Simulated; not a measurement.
# ReBr5: one candidate of a structure search, part 2 of 4

Where does this trial cell of ReBr5 go when cell and atoms are let free?

DFT PBE, scalar-relativistic, plane waves, PAW. Earlier steps stand in the parts before.

## (3) Full relaxation

Contents of input.yaml:

```yaml
crystal:
  lattice:
    - [6.2986885, 0.0, 0.0]
    - [-3.14934425, 5.45482425, 0.0]
    - [0.0, 0.0, 4.98622981]
  atoms:
    - { symbol: Re, position: [0.0, 0.0, 0.0], spin: 5.53 }
    - { symbol: Br, position: [0.5, 0.0, 0.5], spin: -0.19 }
    - { symbol: Br, position: [0.5, 0.5, 0.5], spin: -0.19 }
    - { symbol: Br, position: [0.0, 0.5, 0.5], spin: -0.19 }
    - { symbol: Br, position: [0.33333333, 0.66666667, 0.0] }
    - { symbol: Br, position: [0.66666667, 0.33333333, 0.0] }
basis:
  ecutwfc: 420
kpoints:
  mp_grid: { grid: [6, 6, 8] }
hamiltonian:
  xc: pbe
scf:
  occupations: { method: gaussian, width: 0.1 }
output:
  forces: true
  stress: true
  eigenvalues: true
  populations: true
magnetization:
  spin_polarized: true
relax:
  adjacent_minimum: "off"
  f_tol: 0.01
  max_steps: 80
  cell: { stress_tol: 0.05 }
```

Launch:

```console
$ dft run input.yaml --threads 1 --pin off --max-ram 2560MiB --backend cpu --events-out ev --progress --plain --runs-dir out
```

Output:

```text
Warning: where an SCF of this run starts from atoms to list the orders of its open shells, Re (site 0, from 0) starts with 5.00 μB on its 5d shell, in the place of the 5.53 μB that the deck gives it: its open shells can hold no more by Hund's first rule. To start from spheres of the given moment, type scf.initial_density.shell_occupations: []
Warning: RAYON_NUM_THREADS=1 ignored (pool sized by the plan → 1); use --threads N
Engine: dft, aarch64-unknown-linux-gnu
Pseudopotentials: kind: paw
Pseudopotential: Re, paw, valence charge 15, recommended cutoff 420 eV (normal), Re.paw
Pseudopotential: Br, paw, valence charge 7, recommended cutoff 420 eV (normal), Br.paw
Functional definition: PBE
  parameter kappa = 0.804
  parameter beta = 0.06672455060314922
  exchange = pbe_x(kappa = kappa, mu = beta*pi^2/3)
  correlation = pbe_c(beta = beta)
Crystal: 6 atoms, lattice volume = 171.318 Å³
Basis set: ecut = 420 eV, 3353 PW (Γ), exchange–correlation on 90×90×72 points (8 copies of the dense FFT grid, shifted against one another)
Bands: 35, of which v1, the nominal top of the filled ones, is band 25 counted from 1 (24 counted from 0)
Symmetry: 24 space group operations
Space group: P6/mmm (ITA 191), of the structure as read, at distance tolerance 5.6e-5 Å
Magnetic group: BNS 191.233 (UNI 1463), of the structure as read, at distance tolerance 5.6e-5 Å
k-points: 35 of 288
Non-local potential: Re, projectors of the file, l = 0: 3, l = 1: 2, l = 2: 2, l = 3: 1
Non-local potential: Br, projectors of the file, l = 0: 2, l = 1: 2, l = 2: 2
PAW form: soft (Blöchl's): semilocal exchange-correlation on the pseudo side does not see the compensation charge
PAW one-centre angular grid: Re, 590 points (default); XC on 64 Gauss nodes
PAW one-centre angular grid: Br, 110 points (default); XC on 64 Gauss nodes
Initial density: superposition of atomic densities (chi_scale 0.1, normalization cell, long waves kept (reshape's long-wave potential 0.04 eV rms))
Starting moments: Σ|m| = 6.1 μB on 4 of 6 sites
Initial wavefunctions: pseudopotential atomic-orbital guess
Functional: x = pbe(κ = 0.804, μ = 0.2195149727645171), c = pbe(β = 0.06672455060314922)
SCF iter   1: F=—  HF=-24775.593124 eV  |F-HF|=—  |Δ(HF+E_count)|=         —  Δρ=2.18e-2 (↑2.18e-2 ↓2.18e-2)  dr2=8.77e0  dr2_m=2.06e-2  M=4.287 μB ∫|m|=5.308 μB  β_m=0.30  ethr=3.10e-3  ⟨swp⟩=9.0  Hψ=12059  notcnv=0  defer=21
Mixer restart at iter 1: flushing history
preconditioner: auto → Kerker (q_TF=auto, 2.222 Å⁻¹)  [metal: Δε(μ)=0.005 eV  Ē_g=8.482 eV  σ=0.100 eV  W_gap=0.03  n_scr=26 (ndim 8)  ℏωp=18.4 eV  f_vac=0.005  D(μ)=12.54/eV (n_scr^D=136)]
spin=Collinear: Kerker preconditioning applied to the charge; magnetization (m = ρ↑ − ρ↓) channel mixes plain (no charge-response kernel on spin).
SCF iter   2: F=—  HF=-24775.284440 eV  |F-HF|=—  |Δ(HF+E_count)|=   3.09e-1  Δρ=1.39e-2 (↑1.39e-2 ↓1.08e-2)  dr2=2.66e0  dr2_m=1.92e-2  M=4.674 μB ∫|m|=5.703 μB  β_m=0.47  ethr=3.10e-3  ⟨swp⟩=2.0  Hψ=3994  notcnv=0  defer=112
SCF iter   3: F=—  HF=-24774.997773 eV  |F-HF|=—  |Δ(HF+E_count)|=   2.87e-1  Δρ=4.37e-3 (↑4.37e-3 ↓3.17e-3)  dr2=1.47e-1  dr2_m=9.00e-3  M=4.940 μB ∫|m|=6.014 μB  β_m=0.60  ethr=3.10e-3  ⟨swp⟩=2.4  Hψ=3890  notcnv=0  defer=142
SCF iter   4: F=—  HF=-24775.059672 eV  |F-HF|=—  |Δ(HF+E_count)|=         —  Δρ=2.28e-3 (↑1.75e-3 ↓2.28e-3)  dr2=1.77e-2  dr2_m=3.15e-3  M=4.832 μB ∫|m|=6.227 μB  β_m=0.60  ethr=2.95e-4  ⟨swp⟩=2.4  Hψ=4239  notcnv=0  defer=159
Mixer restart at iter 4: flushing history
SCF iter   5: F=—  HF=-24775.088728 eV  |F-HF|=—  |Δ(HF+E_count)|=   2.91e-2  Δρ=1.96e-3 (↑1.10e-3 ↓1.96e-3)  dr2=1.11e-2  dr2_m=2.50e-3  M=4.726 μB ∫|m|=6.343 μB  β_m=0.80  ethr=3.53e-5  ⟨swp⟩=2.8  Hψ=4301  notcnv=0  defer=159
SCF iter   6: F=—  HF=-24775.099393 eV  |F-HF|=—  |Δ(HF+E_count)|=   1.07e-2  Δρ=1.26e-3 (↑8.20e-4 ↓1.26e-3)  dr2=3.73e-3  dr2_m=1.49e-3  M=4.565 μB ∫|m|=6.512 μB  β_m=0.90  ethr=2.21e-5  ⟨swp⟩=2.3  Hψ=4042  notcnv=0  defer=161
SCF iter   7: F=—  HF=-24775.099400 eV  |F-HF|=—  |Δ(HF+E_count)|=         —  Δρ=5.78e-4 (↑5.22e-4 ↓5.78e-4)  dr2=1.95e-4  dr2_m=4.61e-4  M=4.430 μB ∫|m|=6.646 μB  β_m=0.90  ethr=7.46e-6  ⟨swp⟩=2.3  Hψ=3998  notcnv=0  defer=161
Mixer restart at iter 7: flushing history
SCF iter   8: F=—  HF=-24775.099422 eV  |F-HF|=—  |Δ(HF+E_count)|=   2.14e-5  Δρ=3.50e-4 (↑3.12e-4 ↓3.50e-4)  dr2=6.20e-5  dr2_m=1.66e-4  M=4.391 μB ∫|m|=6.685 μB  β_m=0.95  ethr=3.90e-7  ⟨swp⟩=2.0  Hψ=4030  notcnv=0  defer=161
SCF iter   9: F=—  HF=-24775.099462 eV  |F-HF|=—  |Δ(HF+E_count)|=   3.98e-5  Δρ=1.34e-4 (↑1.16e-4 ↓1.34e-4)  dr2=1.05e-5  dr2_m=2.36e-5  M=4.352 μB ∫|m|=6.723 μB  β_m=0.97  ethr=1.24e-7  ⟨swp⟩=2.0  Hψ=4066  notcnv=0  defer=161
SCF iter  10: F=—  HF=-24775.099458 eV  |F-HF|=—  |Δ(HF+E_count)|=   4.04e-6  Δρ=2.54e-5 (↑2.54e-5 ↓2.04e-5)  dr2=3.24e-6  dr2_m=3.93e-7  M=4.333 μB ∫|m|=6.742 μB  β_m=0.99  ethr=2.10e-8  ⟨swp⟩=2.8  Hψ=4852  notcnv=0  defer=161
SCF iter  11: F=—  HF=-24775.099460 eV  |F-HF|=—  |Δ(HF+E_count)|=   2.24e-6  Δρ=1.04e-5 (↑1.04e-5 ↓7.96e-6)  dr2=1.54e-6  dr2_m=8.99e-9  M=4.331 μB ∫|m|=6.745 μB  β_m=0.99  ethr=6.47e-9  ⟨swp⟩=2.1  Hψ=3668  notcnv=0  defer=161
SCF iter  12: F=—  HF=-24775.099460 eV  |F-HF|=—  |Δ(HF+E_count)|=   9.08e-8  Δρ=3.12e-6 (↑2.81e-6 ↓3.12e-6)  dr2=1.74e-7  dr2_m=3.79e-9  M=4.330 μB ∫|m|=6.745 μB  β_m=1.00  ethr=3.08e-9  ⟨swp⟩=2.0  Hψ=3444  notcnv=0  defer=161
SCF iter  13: F=-24775.099460 eV  HF=-24775.099460 eV  |F-HF|=2.23e-8  |Δ(HF+E_count)|=   7.45e-8  Δρ=2.36e-6 (↑2.08e-6 ↓2.36e-6)  dr2=7.69e-8  dr2_m=5.83e-10  M=4.330 μB ∫|m|=6.745 μB  ethr=2.00e-10  ⟨swp⟩=11.3  Hψ=11637  notcnv=0
SCF 1 converged in 13 iterations: F = -24775.099460 eV  dr2 = 7.69e-8
relax step   1: F+E_penalty+E_count = -24775.09945991 eV  Δ(F+E_penalty+E_count) = +0.000e0 eV  max|allowed force component| = 7.401e-17 eV/Å  Δτ_max = 0.0000 Å  P = +2.752 GPa  Ω = 171.318 Å³  (13 SCF iters, dr2 threshold 1.00e-7 eV, accepted)
[... from here on, the SCF cycles and remarks between the steps are left out ...]
relax step   2: F+E_penalty+E_count = -24775.32291344 eV  Δ(F+E_penalty+E_count) = -2.235e-1 eV  max|allowed force component| = 2.483e-16 eV/Å  Δτ_max = 0.0000 Å  P = +0.549 GPa  Ω = 181.850 Å³  energy of the carried Pulay correction = -1.312e-3 eV  (10 SCF iters, dr2 threshold 6.00e-7 eV, accepted)
relax step   3: F+E_penalty+E_count = -24775.55792847 eV  Δ(F+E_penalty+E_count) = -2.350e-1 eV  max|allowed force component| = 8.095e-18 eV/Å  Δτ_max = 0.0000 Å  P = -0.714 GPa  Ω = 186.371 Å³  energy of the carried Pulay correction = -1.814e-3 eV  (12 SCF iters, dr2 threshold 6.00e-7 eV, accepted)
relax step   4: F+E_penalty+E_count = -24775.93073948 eV  Δ(F+E_penalty+E_count) = -3.728e-1 eV  max|allowed force component| = 1.465e-16 eV/Å  Δτ_max = 0.0000 Å  P = -1.497 GPa  Ω = 187.217 Å³  energy of the carried Pulay correction = -1.855e-3 eV  (11 SCF iters, dr2 threshold 6.00e-7 eV, accepted)
relax step   5: F+E_penalty+E_count = -24776.45387721 eV  Δ(F+E_penalty+E_count) = -5.231e-1 eV  max|allowed force component| = 9.714e-17 eV/Å  Δτ_max = 0.0000 Å  P = -1.629 GPa  Ω = 184.000 Å³  energy of the carried Pulay correction = -1.392e-3 eV  (11 SCF iters, dr2 threshold 6.00e-7 eV, accepted)
relax step   6: F+E_penalty+E_count = -24777.24143987 eV  Δ(F+E_penalty+E_count) = -7.876e-1 eV  max|allowed force component| = 3.454e-16 eV/Å  Δτ_max = 0.0000 Å  P = -0.875 GPa  Ω = 174.973 Å³  energy of the carried Pulay correction = -1.750e-4 eV  (9 SCF iters, dr2 threshold 6.00e-7 eV, accepted)
relax step   7: F+E_penalty+E_count = -24777.62278087 eV  Δ(F+E_penalty+E_count) = -3.813e-1 eV  max|allowed force component| = 4.441e-16 eV/Å  Δτ_max = 0.0000 Å  P = -0.240 GPa  Ω = 172.605 Å³  energy of the carried Pulay correction = +2.018e-4 eV  (8 SCF iters, dr2 threshold 6.00e-7 eV, accepted)
relax step   8: F+E_penalty+E_count = -24777.69809538 eV  Δ(F+E_penalty+E_count) = -7.531e-2 eV  max|allowed force component| = 3.084e-16 eV/Å  Δτ_max = 0.0000 Å  P = +0.505 GPa  Ω = 171.184 Å³  energy of the carried Pulay correction = +4.479e-4 eV  (7 SCF iters, dr2 threshold 6.00e-7 eV, accepted)
relax step   9: F+E_penalty+E_count = -24777.70357936 eV  Δ(F+E_penalty+E_count) = -5.484e-3 eV  max|allowed force component| = 8.789e-16 eV/Å  Δτ_max = 0.0000 Å  P = -0.029 GPa  Ω = 172.815 Å³  energy of the carried Pulay correction = +2.265e-4 eV  (7 SCF iters, dr2 threshold 6.00e-7 eV, accepted)
relax step  10: F+E_penalty+E_count = -24777.96026581 eV  Δ(F+E_penalty+E_count) = -2.567e-1 eV  max|allowed force component| = 7.401e-16 eV/Å  Δτ_max = 0.0000 Å  P = +1.620 GPa  Ω = 172.815 Å³  stress off target by 4.57e0 GPa  SCF on the basis re-selected at this cell (its energy is not comparable with the rows above)  (11 SCF iters)
relax step  11: F+E_penalty+E_count = -24778.11238689 eV  Δ(F+E_penalty+E_count) = -1.521e-1 eV  max|allowed force component| = 1.480e-16 eV/Å  Δτ_max = 0.0000 Å  P = +1.033 GPa  Ω = 179.526 Å³  energy of the carried Pulay correction = -8.757e-4 eV  (7 SCF iters, dr2 threshold 6.00e-7 eV, accepted)
relax step  12: F+E_penalty+E_count = -24778.21173514 eV  Δ(F+E_penalty+E_count) = -9.935e-2 eV  max|allowed force component| = 1.480e-16 eV/Å  Δτ_max = 0.0000 Å  P = +0.697 GPa  Ω = 185.803 Å³  energy of the carried Pulay correction = -1.762e-3 eV  (9 SCF iters, dr2 threshold 6.00e-7 eV, accepted)
relax step  13: F+E_penalty+E_count = -24778.27633624 eV  Δ(F+E_penalty+E_count) = -6.460e-2 eV  max|allowed force component| = 1.079e-16 eV/Å  Δτ_max = 0.0000 Å  P = +0.439 GPa  Ω = 192.144 Å³  energy of the carried Pulay correction = -2.721e-3 eV  (7 SCF iters, dr2 threshold 6.00e-7 eV, accepted)
relax step  14: F+E_penalty+E_count = -24778.31459726 eV  Δ(F+E_penalty+E_count) = -3.826e-2 eV  max|allowed force component| = 8.635e-17 eV/Å  Δτ_max = 0.0000 Å  P = +0.218 GPa  Ω = 198.647 Å³  energy of the carried Pulay correction = -3.773e-3 eV  (7 SCF iters, dr2 threshold 6.00e-7 eV, accepted)
relax step  15: F+E_penalty+E_count = -24778.32729824 eV  Δ(F+E_penalty+E_count) = -1.270e-2 eV  max|allowed force component| = 2.344e-16 eV/Å  Δτ_max = 0.0000 Å  P = -0.006 GPa  Ω = 205.145 Å³  energy of the carried Pulay correction = -4.891e-3 eV  (9 SCF iters, dr2 threshold 6.00e-7 eV, accepted)
relax step  16: F+E_penalty+E_count = -24778.35163878 eV  Δ(F+E_penalty+E_count) = -2.434e-2 eV  max|allowed force component| = 2.344e-16 eV/Å  Δτ_max = 0.0000 Å  P = +0.184 GPa  Ω = 205.145 Å³  stress off target by 5.33e-1 GPa  SCF on the basis re-selected at this cell (its energy is not comparable with the rows above)  (10 SCF iters)
relax step  17: F+E_penalty+E_count = -24778.36577679 eV  Δ(F+E_penalty+E_count) = -1.414e-2 eV  max|allowed force component| = 4.626e-17 eV/Å  Δτ_max = 0.0000 Å  P = +0.133 GPa  Ω = 210.553 Å³  energy of the carried Pulay correction = -6.083e-4 eV  (9 SCF iters, dr2 threshold 6.00e-7 eV, accepted)
relax step  18: F+E_penalty+E_count = -24778.37565022 eV  Δ(F+E_penalty+E_count) = -9.873e-3 eV  max|allowed force component| = 7.401e-17 eV/Å  Δτ_max = 0.0000 Å  P = +0.056 GPa  Ω = 217.054 Å³  energy of the carried Pulay correction = -1.391e-3 eV  (10 SCF iters, dr2 threshold 3.04e-7 eV, accepted)
relax step  19: F+E_penalty+E_count = -24778.38043358 eV  Δ(F+E_penalty+E_count) = -4.783e-3 eV  max|allowed force component| = 3.146e-16 eV/Å  Δτ_max = 0.0000 Å  P = +0.021 GPa  Ω = 223.509 Å³  energy of the carried Pulay correction = -2.227e-3 eV  (10 SCF iters, dr2 threshold 9.95e-8 eV, accepted)
relax step  20: F+E_penalty+E_count = -24778.38100088 eV  Δ(F+E_penalty+E_count) = -5.673e-4 eV  max|allowed force component| = 1.320e-16 eV/Å  Δτ_max = 0.0000 Å  P = -0.001 GPa  Ω = 228.007 Å³  energy of the carried Pulay correction = -2.843e-3 eV  (9 SCF iters, dr2 threshold 1.69e-8 eV, accepted)
relax step  21: F+E_penalty+E_count = -24778.38416041 eV  Δ(F+E_penalty+E_count) = -3.160e-3 eV  max|allowed force component| = 1.320e-16 eV/Å  Δτ_max = 0.0000 Å  P = +0.009 GPa  Ω = 228.007 Å³  stress off target by 4.24e-2 GPa  SCF on the basis re-selected at this cell (its energy is not comparable with the rows above)  (9 SCF iters)
basis re-selected at this cell: Δ(F+E_penalty+E_count) = -3.160e-3 eV, ΔP = +0.010 GPa vs the last step (what re-selecting the basis moved, of the pressure what is left beyond the Pulay correction that the steps carried, after the strain that the cell walked since its last selection, with what the two solves' SCF thresholds leave and, on support functions, any second-order correction that the steps lacked; it is no measure of the basis error at this ecutwfc). The dense FFT grid was sized anew with the basis: this SCF ran on 40×40×60 points, the steps before it on 40×40×54, so part of this shift can come from that change (see relax.cell in the input reference). This SCF's stress stands 4.24e-2 GPa from its target on what of the cell is left free (relax.cell.stress_tol is 5.00e-2 GPa) and its largest allowed force component is 1.32e-16 eV/Å (relax.f_tol is 1.00e-2 eV/Å): within both
SCF converged after 9 iterations
Magnetization: 4.9142 μB (27.4571 up, 22.5429 down)
Absolute magnetization: 4.9440 μB (∫|ρ↑−ρ↓|, with the PAW one-centre terms)
Spin contamination: 0.1034 ħ² per cell (⟨S²⟩ above its minimum at these occupations)
Per-site moments (μB) at R_I (Å): [(4.109000810265649, 1.305872150983693), (0.002648403619753378, 1.1309184568465063), (0.002648403619753252, 1.1309184568465063), (0.0026484036197529743, 1.1309184568465063), (0.046560132928107, 1.305872150983693), (0.04656013292810707, 1.305872150983693)]
Free energy (F): -24778.384160 eV
Harris-Foulkes:  -24778.384160 eV  (|F-HF|=3.64e-12)
Internal energy: -24778.365499 eV  (E = F + TS)
E sigma→0 (E₀):  -24778.374830 eV
Entropy (-TS):   -0.018661 eV (-3.110 meV/atom)
Fermi energy:    3.002917 eV
--- Per-component energies (eV) ---
  E_band       = -515.774987
  E_kinetic    = 1190.620916
  E_local      = -3452.016454  (includes V_loc(G=0)·N_el)
  E_nonlocal   = 409.417906
  E_hartree    = 1172.987017
  E_xc         = -1712.526835
  E_vxc        = -804.547472  (∫ρ·V_xc dr)
  E_paw        = -19896.427806  (= ΣΔE_a)
  E_vpaw       = -205.223914  (= ΣTr[D̂ρ^β])
  E_aug_tail   = -0.000078  (compensation charges beyond the density's cutoff)
  E_ewald      = -2490.420165
  E_smearing   = -0.018661  (= −TS)
  E_closure    = 0.000000  (closes the sum)
  Σ components = -24778.384160   (vs F -24778.384160, Δ=0.00e0)
--- Forces (eV/Å), atoms counted from 1 ---
  atom   1  Re    -0.00000000    -0.00000000     0.00000000
  atom   2  Br    -0.00000000    -0.00000000     0.00000000
  atom   3  Br     0.00000000    -0.00000000     0.00000000
  atom   4  Br     0.00000000    -0.00000000     0.00000000
  atom   5  Br     0.00000000     0.00000000    -0.00000000
  atom   6  Br    -0.00000000    -0.00000000     0.00000000
  max |Σ_I F_I| component: 7.40e-17 eV/Å
--- Stress (GPa, compression-positive) ---
       -0.007894      -0.000000      -0.000000
       -0.000000      -0.007894       0.000000
       -0.000000       0.000000       0.042417
  P = ⅓ Tr σ = 0.0089 GPa (0.089 kbar)
--- Band table (eV; the first three rows and the last of 70) ---
  k-point 0 ↑: bands = ["-78.6112", "-40.9342", "-40.6567", "-40.6567", "-14.1379", "-12.3046", "-11.3475", "-11.3475", "-11.0380", "-4.7031", "-2.1088", "-2.1088", "-1.8467", "-1.8467", "-1.4714", "0.0016", "0.3561", "0.4906", "0.4906", "0.8756", "0.8756", "1.1896", "1.1896", "1.3620", "1.4594", "2.2504", "2.2504", "3.5692", "4.5618", "4.5618", "6.9127", "7.0440", "8.2969", "9.1944", "9.1944"]
[... 3 lines left out ...]
--- Relaxed structure (18 steps of the walk, 18 accepted, 3 SCFs on fresh bases) ---
  F+E_penalty+E_count = -24778.38416041 eV   max|allowed force component| = 1.320e-16 eV/Å   (the final SCF, on the basis selected at the relaxed cell)
  cell:  # Å, volume = 228.0073 Å³
    - [5.483241002892151, -2.346350088907168e-32, -7.304435484715627e-17]
    - [-2.7416205014460755, 4.7486260035770655, 3.652217742357814e-17]
    - [-5.782409141871629e-17, 1.5273421397587386e-33, 8.756761065101385]
  atoms:
    - { symbol: Re, position: [-3.8243491151558956e-34, 5.525286387384013e-34, -6.702450292056427e-38] }
    - { symbol: Br, position: [0.5, -1.109838421677113e-33, 0.49999999999999994] }
    - { symbol: Br, position: [0.5, 0.5, 0.49999999999999994] }
    - { symbol: Br, position: [5.272802288666211e-18, 0.5, 0.49999999999999994] }
    - { symbol: Br, position: [0.33333333333333337, 0.6666666666666667, -3.7696698669802257e-34] }
    - { symbol: Br, position: [0.6666666666666667, 0.33333333333333337, 0.0] }
--- Löwdin populations: 6 sites ---
  site symbol       q [e]    m [muB]
     0     Re     14.0981     4.7615
     1     Br      6.9901     0.0021
     2     Br      6.9901     0.0021
     3     Br      6.9901     0.0021
     4     Br      7.3421     0.0542
     5     Br      7.3421     0.0542
  spilling = 0.004949 (of n_electrons = 50.000000)
```

Wall time 20 min (1 thread of Arm Neoverse N1, shared host); peak memory 0.75 GiB.

The steps of the relaxation:

```
step  E - E(step 1) (eV/cell)  largest force component (eV/Å)  pressure (GPa)  volume (Å³)
   1                   0.0000                          0.0000            2.75       171.32
   2                  -0.2235                          0.0000            0.55       181.85
   3                  -0.4585                          0.0000           -0.71       186.37
   4                  -0.8313                          0.0000           -1.50       187.22
   5                  -1.3544                          0.0000           -1.63       184.00
   6                  -2.1420                          0.0000           -0.88       174.97
   7                  -2.5233                          0.0000           -0.24       172.60
   8                  -2.5986                          0.0000            0.50       171.18
   9                  -2.6041                          0.0000           -0.03       172.82
  10                  -2.8608                          0.0000            1.62       172.82
  11                  -3.0129                          0.0000            1.03       179.53
  12                  -3.1123                          0.0000            0.70       185.80
  13                  -3.1769                          0.0000            0.44       192.14
  14                  -3.2151                          0.0000            0.22       198.65
  15                  -3.2278                          0.0000           -0.01       205.14
  16                  -3.2522                          0.0000            0.18       205.14
  17                  -3.2663                          0.0000            0.13       210.55
  18                  -3.2762                          0.0000            0.06       217.05
  19                  -3.2810                          0.0000            0.02       223.51
  20                  -3.2815                          0.0000            0.00       228.01
  21                  -3.2847                          0.0000            0.01       228.01
```

Step 1 is the start. Steps 10, 16, 21 each repeat the geometry before them on a plane-wave basis chosen anew, so the energy can jump there without any move.

|  | before | after | change |
| --- | --- | --- | --- |
| a (Å) | 6.299 | 5.483 | -12.9 % |
| b (Å) | 6.299 | 5.483 | -12.9 % |
| c (Å) | 4.986 | 8.757 | +75.6 % |
| volume (Å³/atom) | 28.55 | 38.00 | +33.1 % |
| shortest distance (Å) | 3.086 | 2.742 | -11.2 % |
| space group (0.01 Å) | P6/mmm | P6/mmm | same |

The end holds layers, chains or molecules that no bond joins, and this functional has no dispersion term, so the space between them comes out too large.

Forces and stress were held to the start's 24 operations: a distortion of lower symmetry was not tested.

Site by site:

```csv
atom,moment in the atom's sphere (μB),Löwdin electrons
Re1,4.11,14.10
Br2,0.00,6.99
Br3,0.00,6.99
Br4,0.00,6.99
Br5,0.05,7.34
Br6,0.05,7.34
```

The Löwdin counts miss 0.25 of the 50 electrons, which the atomic orbitals do not span, so they are no charges.

[end of part 2 of 4]
